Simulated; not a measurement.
# Co3Ru: from a guess to a relaxed structure, part 3 of 3

Where does this trial cell of Co3Ru go when cell and atoms are let free?

DFT PBE, scalar-relativistic, plane waves, PAW. The steps go on from the part before.

## Step 4: Full relaxation

The end of the coarse run is made exact in the group found at a tolerance of 0.06 Å and reduced to its primitive cell.

The input, input.yaml:

```yaml
crystal:
  lattice:
    - [2.5128844909, 0.0, 0.0]
    - [0.0, 2.5128844909, 0.0]
    - [0.0, 0.0, 8.293062276]
  atoms:
    - { symbol: Co, position: [0.0, 0.0, 0.7256122077], spin: 1.86 }
    - { symbol: Co, position: [0.0, 0.0, 0.2743877923], spin: 1.86 }
    - { symbol: Co, position: [0.0, 0.0, 0.0], spin: 1.86 }
    - { symbol: Ru, position: [0.5, 0.5, 0.5] }
basis:
  ecutwfc: 420
kpoints:
  mp_grid: { grid: [18, 18, 6] }
hamiltonian:
  xc: pbe
scf:
  occupations: { method: gaussian, width: 0.1 }
output:
  forces: true
  stress: true
  eigenvalues: true
  populations: true
magnetization:
  spin_polarized: true
relax:
  adjacent_minimum: "off"
  f_tol: 0.01
  max_steps: 80
  cell: { stress_tol: 0.05 }
```

Command:

```bash
$ dft run input.yaml --threads 1 --pin off --max-ram 2560MiB --backend cpu --events-out ev --progress --plain --runs-dir out
```

Standard output:

```text
Warning: RAYON_NUM_THREADS=1 ignored (pool sized by the plan → 1); use --threads N
Engine: dft, x86_64-unknown-linux-gnu
Pseudopotentials: kind: paw
Pseudopotential: Co, paw, valence charge 17, recommended cutoff 420 eV (normal), Co.paw
Pseudopotential: Ru, paw, valence charge 16, recommended cutoff 420 eV (normal), Ru.paw
Functional definition: PBE
  parameter kappa = 0.804
  parameter beta = 0.06672455060314922
  exchange = pbe_x(kappa = kappa, mu = beta*pi^2/3)
  correlation = pbe_c(beta = beta)
Crystal: 4 atoms, lattice volume = 52.367 Å³
Basis set: ecut = 420 eV, 1035 PW (Γ), exchange–correlation on 36×36×120 points (8 copies of the dense FFT grid, shifted against one another)
Bands: 44, of which v1, the nominal top of the filled ones, is band 34 counted from 1 (33 counted from 0)
Symmetry: 16 space group operations
Space group: P4/mmm (ITA 123), of the structure as read, at distance tolerance 3.7e-5 Å
Magnetic group: BNS 123.339 (UNI 999), of the structure as read, at distance tolerance 3.7e-5 Å
k-points: 220 of 1944
Non-local potential: Co, projectors of the file, l = 0: 3, l = 1: 2, l = 2: 3, l = 3: 1
Non-local potential: Ru, projectors of the file, l = 0: 3, l = 1: 2, l = 2: 2, l = 3: 1
PAW form: soft (Blöchl's): semilocal exchange-correlation on the pseudo side does not see the compensation charge
PAW one-centre angular grid: Co, 590 points (default); XC on 64 Gauss nodes
PAW one-centre angular grid: Ru, 590 points (default); XC on 64 Gauss nodes
Initial density: superposition of atomic densities (chi_scale 0.1, normalization cell)
Starting moments: Σ|m| = 5.58 μB on 3 of 4 sites
Initial wavefunctions: pseudopotential atomic-orbital guess
Functional: x = pbe(κ = 0.804, μ = 0.2195149727645171), c = pbe(β = 0.06672455060314922)
SCF iter   1: F=—  HF=-21253.292898 eV  |F-HF|=—  |Δ(HF+E_count)|=         —  Δρ=5.94e-2 (↑5.22e-2 ↓5.94e-2)  dr2=7.67e0  dr2_m=3.21e-1  M=5.147 μB ∫|m|=5.560 μB  β_m=0.30  ethr=3.10e-3  ⟨swp⟩=5.9  Hψ=62999  notcnv=0  defer=65
Mixer restart at iter 1: flushing history
preconditioner: auto → Kerker (q_TF=auto, 2.843 Å⁻¹)  [metal: Δε(μ)=0.003 eV  Ē_g=7.070 eV  σ=0.100 eV  W_gap=0.02  n_scr=18 (ndim 8)  ℏωp=30.4 eV  f_vac=0.000  D(μ)=4.81/eV (n_scr^D=66)]
spin=Collinear: Kerker preconditioning applied to the charge; magnetization (m = ρ↑ − ρ↓) channel mixes plain (no charge-response kernel on spin).
SCF iter   2: F=—  HF=-21253.301720 eV  |F-HF|=—  |Δ(HF+E_count)|=   8.82e-3  Δρ=3.61e-2 (↑3.19e-2 ↓3.61e-2)  dr2=2.05e0  dr2_m=2.32e-1  M=5.195 μB ∫|m|=5.607 μB  β_m=0.49  ethr=3.10e-3  ⟨swp⟩=2.0  Hψ=27562  notcnv=0  defer=1272
SCF iter   3: F=—  HF=-21254.617590 eV  |F-HF|=—  |Δ(HF+E_count)|=    1.32e0  Δρ=1.35e-2 (↑1.26e-2 ↓1.35e-2)  dr2=2.67e-1  dr2_m=5.33e-2  M=5.231 μB ∫|m|=5.622 μB  β_m=0.63  ethr=3.06e-3  ⟨swp⟩=2.1  Hψ=30208  notcnv=0  defer=1272
SCF iter   4: F=—  HF=-21254.820837 eV  |F-HF|=—  |Δ(HF+E_count)|=         —  Δρ=2.79e-2 (↑1.06e-2 ↓2.79e-2)  dr2=6.48e-1  dr2_m=7.76e-2  M=4.945 μB ∫|m|=5.360 μB  β_m=0.63  ethr=3.98e-4  ⟨swp⟩=2.4  Hψ=31214  notcnv=0  defer=1228
Mixer restart at iter 4: flushing history
SCF iter   5: F=—  HF=-21254.927414 eV  |F-HF|=—  |Δ(HF+E_count)|=   1.07e-1  Δρ=1.59e-2 (↑1.44e-2 ↓1.59e-2)  dr2=5.00e-1  dr2_m=4.61e-3  M=5.126 μB ∫|m|=5.510 μB  β_m=0.52  ethr=3.98e-4  ⟨swp⟩=2.3  Hψ=37269  notcnv=0  defer=1228
SCF iter   6: F=—  HF=-21254.867477 eV  |F-HF|=—  |Δ(HF+E_count)|=   5.99e-2  Δρ=5.24e-3 (↑3.29e-3 ↓5.24e-3)  dr2=4.00e-2  dr2_m=4.58e-3  M=5.006 μB ∫|m|=5.408 μB  β_m=0.73  ethr=3.98e-4  ⟨swp⟩=2.0  Hψ=31012  notcnv=0  defer=1231
SCF iter   7: F=—  HF=-21254.866993 eV  |F-HF|=—  |Δ(HF+E_count)|=   4.84e-4  Δρ=3.13e-3 (↑1.69e-3 ↓3.13e-3)  dr2=9.75e-3  dr2_m=9.62e-4  M=5.018 μB ∫|m|=5.416 μB  β_m=0.86  ethr=5.97e-5  ⟨swp⟩=2.0  Hψ=27019  notcnv=0  defer=1230
SCF iter   8: F=—  HF=-21254.867957 eV  |F-HF|=—  |Δ(HF+E_count)|=   9.65e-4  Δρ=1.67e-3 (↑8.74e-4 ↓1.67e-3)  dr2=2.06e-3  dr2_m=2.73e-4  M=5.021 μB ∫|m|=5.422 μB  β_m=0.87  ethr=1.45e-5  ⟨swp⟩=1.5  Hψ=25561  notcnv=0  defer=1231
SCF iter   9: F=—  HF=-21254.867718 eV  |F-HF|=—  |Δ(HF+E_count)|=   2.39e-4  Δρ=1.94e-3 (↑8.58e-4 ↓1.94e-3)  dr2=2.96e-3  dr2_m=1.58e-4  M=5.020 μB ∫|m|=5.421 μB  β_m=0.69  ethr=3.08e-6  ⟨swp⟩=2.0  Hψ=34041  notcnv=0  defer=1231
SCF iter  10: F=—  HF=-21254.867680 eV  |F-HF|=—  |Δ(HF+E_count)|=   3.75e-5  Δρ=9.91e-4 (↑3.03e-4 ↓9.91e-4)  dr2=7.06e-4  dr2_m=6.86e-5  M=5.019 μB ∫|m|=5.420 μB  β_m=0.84  ethr=3.08e-6  ⟨swp⟩=1.7  Hψ=22238  notcnv=0  defer=1231
SCF iter  11: F=—  HF=-21254.867698 eV  |F-HF|=—  |Δ(HF+E_count)|=   1.71e-5  Δρ=5.46e-4 (↑2.18e-4 ↓5.46e-4)  dr2=3.67e-4  dr2_m=1.55e-5  M=5.022 μB ∫|m|=5.422 μB  β_m=0.78  ethr=1.05e-6  ⟨swp⟩=2.0  Hψ=23487  notcnv=0  defer=1231
SCF iter  12: F=—  HF=-21254.867686 eV  |F-HF|=—  |Δ(HF+E_count)|=   1.18e-5  Δρ=8.73e-5 (↑8.73e-5 ↓5.42e-5)  dr2=1.12e-5  dr2_m=9.59e-7  M=5.021 μB ∫|m|=5.421 μB  β_m=0.68  ethr=5.48e-7  ⟨swp⟩=2.0  Hψ=22269  notcnv=0  defer=1231
SCF iter  13: F=—  HF=-21254.867660 eV  |F-HF|=—  |Δ(HF+E_count)|=   2.55e-5  Δρ=4.28e-5 (↑2.00e-5 ↓4.28e-5)  dr2=8.55e-7  dr2_m=1.35e-7  M=5.021 μB ∫|m|=5.421 μB  β_m=0.84  ethr=1.66e-8  ⟨swp⟩=2.2  Hψ=24491  notcnv=0  defer=1231
SCF iter  14: F=—  HF=-21254.867661 eV  |F-HF|=—  |Δ(HF+E_count)|=   4.75e-7  Δρ=3.41e-5 (↑1.13e-5 ↓3.41e-5)  dr2=6.80e-7  dr2_m=1.00e-7  M=5.021 μB ∫|m|=5.421 μB  β_m=0.92  ethr=1.28e-9  ⟨swp⟩=2.3  Hψ=28662  notcnv=0  defer=1231
SCF iter  15: F=—  HF=-21254.867661 eV  |F-HF|=—  |Δ(HF+E_count)|=   2.74e-8  Δρ=8.50e-6 (↑4.57e-6 ↓8.50e-6)  dr2=8.37e-8  dr2_m=2.52e-9  M=5.021 μB ∫|m|=5.421 μB  β_m=0.96  ethr=1.01e-9  ⟨swp⟩=2.0  Hψ=23188  notcnv=0  defer=1231
SCF iter  16: F=—  HF=-21254.867661 eV  |F-HF|=—  |Δ(HF+E_count)|=   2.82e-9  Δρ=4.56e-6 (↑1.20e-6 ↓4.56e-6)  dr2=8.59e-9  dr2_m=3.03e-9  M=5.020 μB ∫|m|=5.421 μB  β_m=0.98  ethr=1.25e-10  ⟨swp⟩=2.1  Hψ=24223  notcnv=0  defer=1231
SCF iter  17: F=-21254.867661 eV  HF=-21254.867661 eV  |F-HF|=8.04e-8  |Δ(HF+E_count)|=   5.16e-9  Δρ=1.10e-5 (↑2.58e-6 ↓1.10e-5)  dr2=9.07e-8  dr2_m=1.02e-8  M=5.020 μB ∫|m|=5.421 μB  ethr=1.28e-11  ⟨swp⟩=7.9  Hψ=61088  notcnv=0
SCF 1 converged in 17 iterations: F = -21254.867661 eV  dr2 = 9.07e-8
relax step   1: F+E_penalty+E_count = -21254.86766067 eV  Δ(F+E_penalty+E_count) = +0.000e0 eV  max|allowed force component| = 1.322e-2 eV/Å  Δτ_max = 0.0000 Å  P = -0.075 GPa  Ω = 52.367 Å³  (17 SCF iters, dr2 threshold 1.00e-7 eV, accepted)
[... 19 lines left out ...]
relax step   2: F+E_penalty+E_count = -21254.87192506 eV  Δ(F+E_penalty+E_count) = -4.264e-3 eV  max|allowed force component| = 1.966e-3 eV/Å  Δτ_max = 0.0050 Å  P = +0.151 GPa  Ω = 52.278 Å³  energy of the carried Pulay correction = +7.423e-5 eV  (12 SCF iters, dr2 threshold 4.00e-7 eV, accepted)
[... 18 lines left out ...]
relax step   3: F+E_penalty+E_count = -21254.87391544 eV  Δ(F+E_penalty+E_count) = -1.990e-3 eV  max|allowed force component| = 1.162e-2 eV/Å  Δτ_max = 0.0057 Å  P = -0.523 GPa  Ω = 52.442 Å³  energy of the carried Pulay correction = -6.160e-5 eV  (13 SCF iters, dr2 threshold 4.00e-7 eV, accepted)
[... 16 lines left out ...]
relax step   4: F+E_penalty+E_count = -21254.87427689 eV  Δ(F+E_penalty+E_count) = -3.614e-4 eV  max|allowed force component| = 1.508e-2 eV/Å  Δτ_max = 0.0012 Å  P = +0.325 GPa  Ω = 52.214 Å³  energy of the carried Pulay correction = +1.275e-4 eV  (11 SCF iters, dr2 threshold 4.00e-7 eV, accepted)
[... 15 lines left out ...]
relax step   5: F+E_penalty+E_count = -21254.87431554 eV  Δ(F+E_penalty+E_count) = -3.865e-5 eV  max|allowed force component| = 6.387e-4 eV/Å  Δτ_max = 0.0004 Å  P = +0.002 GPa  Ω = 52.299 Å³  energy of the carried Pulay correction = +5.669e-5 eV  (11 SCF iters, dr2 threshold 3.82e-7 eV, accepted)
[... 16 lines left out ...]
relax step   6: F+E_penalty+E_count = -21254.87428879 eV  Δ(F+E_penalty+E_count) = +2.675e-5 eV  max|allowed force component| = 5.652e-4 eV/Å  Δτ_max = 0.0000 Å  P = +0.005 GPa  Ω = 52.299 Å³  stress off target by 1.36e-2 GPa  SCF on the basis re-selected at this cell (its energy is not comparable with the rows above)  (13 SCF iters)
basis re-selected at this cell: Δ(F+E_penalty+E_count) = +2.675e-5 eV, ΔP = +0.004 GPa vs the last step (what re-selecting the basis moved, of the pressure what is left beyond the Pulay correction that the steps carried, after the strain that the cell walked since its last selection, with what the two solves' SCF thresholds leave and, on support functions, any second-order correction that the steps lacked; it is no measure of the basis error at this ecutwfc). This SCF's stress stands 1.36e-2 GPa from its target on what of the cell is left free (relax.cell.stress_tol is 5.00e-2 GPa) and its largest allowed force component is 5.65e-4 eV/Å (relax.f_tol is 1.00e-2 eV/Å): within both
SCF converged after 13 iterations
Magnetization: 5.0977 μB (36.0489 up, 30.9511 down)
Absolute magnetization: 5.5128 μB (∫|ρ↑−ρ↓|, with the PAW one-centre terms)
Spin contamination: 0.1965 ħ² per cell (⟨S²⟩ above its minimum at these occupations)
Per-site moments (μB) at R_I (Å): [(1.594285463546229, 0.9454864884601868), (1.594285463546228, 0.9454864884601873), (1.997658706491778, 0.9454864884601868), (-0.022153415614840494, 1.0298943125465072)]
Free energy (F): -21254.874289 eV
Harris-Foulkes:  -21254.874289 eV  (|F-HF|=2.55e-11)
Internal energy: -21254.847525 eV  (E = F + TS)
E sigma→0 (E₀):  -21254.860907 eV
Entropy (-TS):   -0.026764 eV (-6.691 meV/atom)
Fermi energy:    17.381834 eV
--- Per-component energies (eV) ---
  E_band       = -949.882901
  E_kinetic    = 1871.478697
  E_local      = -10896.011339  (includes V_loc(G=0)·N_el)
  E_nonlocal   = 1714.018340
  E_hartree    = 4453.442716
  E_xc         = -664.163524
  E_vxc        = -850.146829  (∫ρ·V_xc dr)
  E_paw        = -8011.330790  (= ΣΔE_a)
  E_vpaw       = -1696.107181  (= ΣTr[D̂ρ^β])
  E_aug_tail   = -0.000023  (compensation charges beyond the density's cutoff)
  E_ewald      = -9722.281603
  E_smearing   = -0.026764  (= −TS)
  E_closure    = 0.000000  (closes the sum)
  Σ components = -21254.874289   (vs F -21254.874289, Δ=0.00e0)
--- Forces (eV/Å), atoms counted from 1 ---
  atom   1  Co     0.00000000     0.00000000     0.00056521
  atom   2  Co     0.00000000     0.00000000    -0.00056521
  atom   3  Co    -0.00000000    -0.00000000     0.00000000
  atom   4  Ru     0.00000000     0.00000000     0.00000000
  max |Σ_I F_I| component: 1.89e-29 eV/Å
--- Stress (GPa, compression-positive) ---
        0.001285       0.000000       0.000000
        0.000000       0.001285       0.000000
        0.000000       0.000000       0.013622
  P = ⅓ Tr σ = 0.0054 GPa (0.054 kbar)
--- Band table (eV; the first three rows and the last of 440) ---
  k-point 0 ↑: bands = ["-78.9633", "-78.5724", "-78.5717", "-55.7090", "-42.3018", "-42.1190", "-42.1190", "-41.7896", "-41.7896", "-41.7892", "-41.7892", "-41.7695", "-41.7366", "-25.6882", "-25.1311", "-25.1311", "9.2025", "11.1270", "11.4991", "11.7735", "12.3238", "13.6961", "13.7289", "13.8395", "14.2465", "14.6492", "14.8980", "14.8980", "15.7207", "15.7207", "15.7269", "15.7269", "15.8693", "15.9683", "16.1656", "16.1874", "17.9717", "17.9717", "18.0485", "18.9988", "23.4030", "30.5197", "32.9530", "32.9530"]
[... 3 lines left out ...]
--- Relaxed structure (5 steps of the walk, 5 accepted, 1 SCFs on fresh bases) ---
  F+E_penalty+E_count = -21254.87428879 eV   max|allowed force component| = 5.652e-4 eV/Å   (the final SCF, on the basis selected at the relaxed cell)
  cell:  # Å, volume = 52.2989 Å³
    - [2.496713484961229, -1.455276583141972e-34, 0.0]
    - [-1.455276583141972e-34, 2.496713484961229, 0.0]
    - [0.0, 0.0, 8.389869906615315]
  atoms:
    - { symbol: Co, position: [-2.395068733961007e-36, -2.806721172610555e-38, 0.7268028607850171] }
    - { symbol: Co, position: [2.9938359174512587e-37, 1.2162458414645738e-37, 0.27319713921498306] }
    - { symbol: Co, position: [3.4429113050689476e-36, 8.420163517831665e-38, 0.0] }
    - { symbol: Ru, position: [0.5, 0.5, 0.5] }
--- Löwdin populations: 4 sites ---
  site symbol       q [e]    m [muB]
     0     Co     16.6963     1.6046
     1     Co     16.6963     1.6046
     2     Co     16.7356     1.9940
     3     Ru     16.1288    -0.0044
  spilling = 0.011089 (of n_electrons = 67.000000)
```

Run time: 4.5 min. Hardware: 1 thread of Intel Xeon 6975P-C (Granite Rapids), shared host; peak memory 1 GiB.

The steps of the relaxation:

```
step  energy from step 1 (eV/cell)  largest force component (eV/Å)  pressure (GPa)  volume (Å³)
   1                        0.0000                          0.0132           -0.07        52.37
   2                       -0.0043                          0.0020            0.15        52.28
   3                       -0.0063                          0.0116           -0.52        52.44
   4                       -0.0066                          0.0151            0.32        52.21
   5                       -0.0067                          0.0006            0.00        52.30
   6                       -0.0066                          0.0006            0.01        52.30
```

Step 1 is the start. Step 6 repeats the geometry before it on a plane-wave basis chosen anew for that cell, so its energy need not be comparable with the rows above.

|  | before | after | change |
| --- | --- | --- | --- |
| a (Å) | 2.513 | 2.497 | -0.6 % |
| b (Å) | 2.513 | 2.497 | -0.6 % |
| c (Å) | 8.293 | 8.390 | +1.2 % |
| volume (Å³/atom) | 13.09 | 13.07 | -0.1 % |
| shortest distance (Å) | 2.276 | 2.292 | +0.7 % |
| space group (0.01 Å) | P4/mmm | P4/mmm | same |

Forces and stress were held to the start's 16 operations: a distortion of lower symmetry was not tested.

Site by site:

```csv
atom,moment in the atom's sphere (μB),Löwdin electrons
Co1,1.59,16.70
Co2,1.59,16.70
Co3,2.00,16.74
Ru4,-0.02,16.13
```

The Löwdin counts miss 0.74 of the 67 electrons, which the atomic orbitals do not span, so they are no charges.

## Step 5: The same system, input altered

The input, input.yaml:

```yaml
crystal:
  lattice:
    - [2.496713485, 0.0, 0.0]
    - [0.0, 2.496713485, 0.0]
    - [0.0, 0.0, 8.3898699066]
  atoms:
    - { symbol: co, position: [0.0, 0.0, 0.7268028608], spin: 1.86 }
    - { symbol: Co, position: [0.0, 0.0, 0.2731971392], spin: 1.86 }
    - { symbol: Co, position: [0.0, 0.0, 0.0], spin: 1.86 }
    - { symbol: Ru, position: [0.5, 0.5, 0.5] }
basis:
  ecutwfc: 420
kpoints:
  mp_grid: { grid: [18, 18, 6] }
hamiltonian:
  xc: pbe
scf:
  occupations: { method: gaussian, width: 0.1 }
  max_iter: 60
output:
  forces: true
  eigenvalues: true
  stress: true
magnetization:
  spin_polarized: true
```

Command:

```bash
$ dft run input.yaml --threads 1 --pin off --max-ram 2560MiB --backend cpu --events-out ev --progress --plain --runs-dir out
```

Standard output:

```text
Error: YAML parse error: error: line 7 column 17: `co` is not an element symbol (H … Og, case-exact)
 --> <input>:7:17
  |
5 |     - [0.0, 0.0, 8.3898699066]
6 |   atoms:
7 |     - { symbol: co, position: [0.0, 0.0, 0.7268028608], spin: 1.86 }
  |                 ^ `co` is not an element symbol (H … Og, case-exact)
8 |     - { symbol: Co, position: [0.0, 0.0, 0.2731971392], spin: 1.86 }
9 |     - { symbol: Co, position: [0.0, 0.0, 0.0], spin: 1.86 }
  |
```

It took 0.02 s on 1 thread of Intel Xeon 6975P-C (Granite Rapids), shared host; peak memory 0.027 GiB.

## Step 6: Diagnosis

The program refused the input before any cycle. Its message: «line 7 column 17: `co` is not an element symbol (H … Og, case-exact)»

An atom's symbol is no element symbol as the program reads them.

What to do: mend the symbol.

## Step 7: What came out

The summary covers parts 1 to 3. Changes of volume or cell count from the first structure of part 1.

| quantity | value |
| --- | --- |
| symmetry at the end (tolerance 0.05 Å) | space group P4/mmm (No. 123) |
| conventional cell | a = 2.497 Å, b = 2.497 Å, c = 8.390 Å, α = 90.00°, β = 90.00°, γ = 90.00° |
| volume | 13.07 Å³/atom |
| energy over the elements | +0.57 eV/atom |
| gap on the mesh | none (metal) |
| total moment | 5.10 μB/cell |

**Reading.** The space group P4/mmm (No. 123) is kept, and the volume per atom grows by 13.0 % from the first guess. With a positive formation energy it can't be a ground state. No finished test with a distortion of lower symmetry is shown, so the end may be a saddle point. Where forces pass 15 eV/Å atoms stand far too close, the PAW spheres overlap strongly and those numbers are rough. Other magnetic orders were not searched.
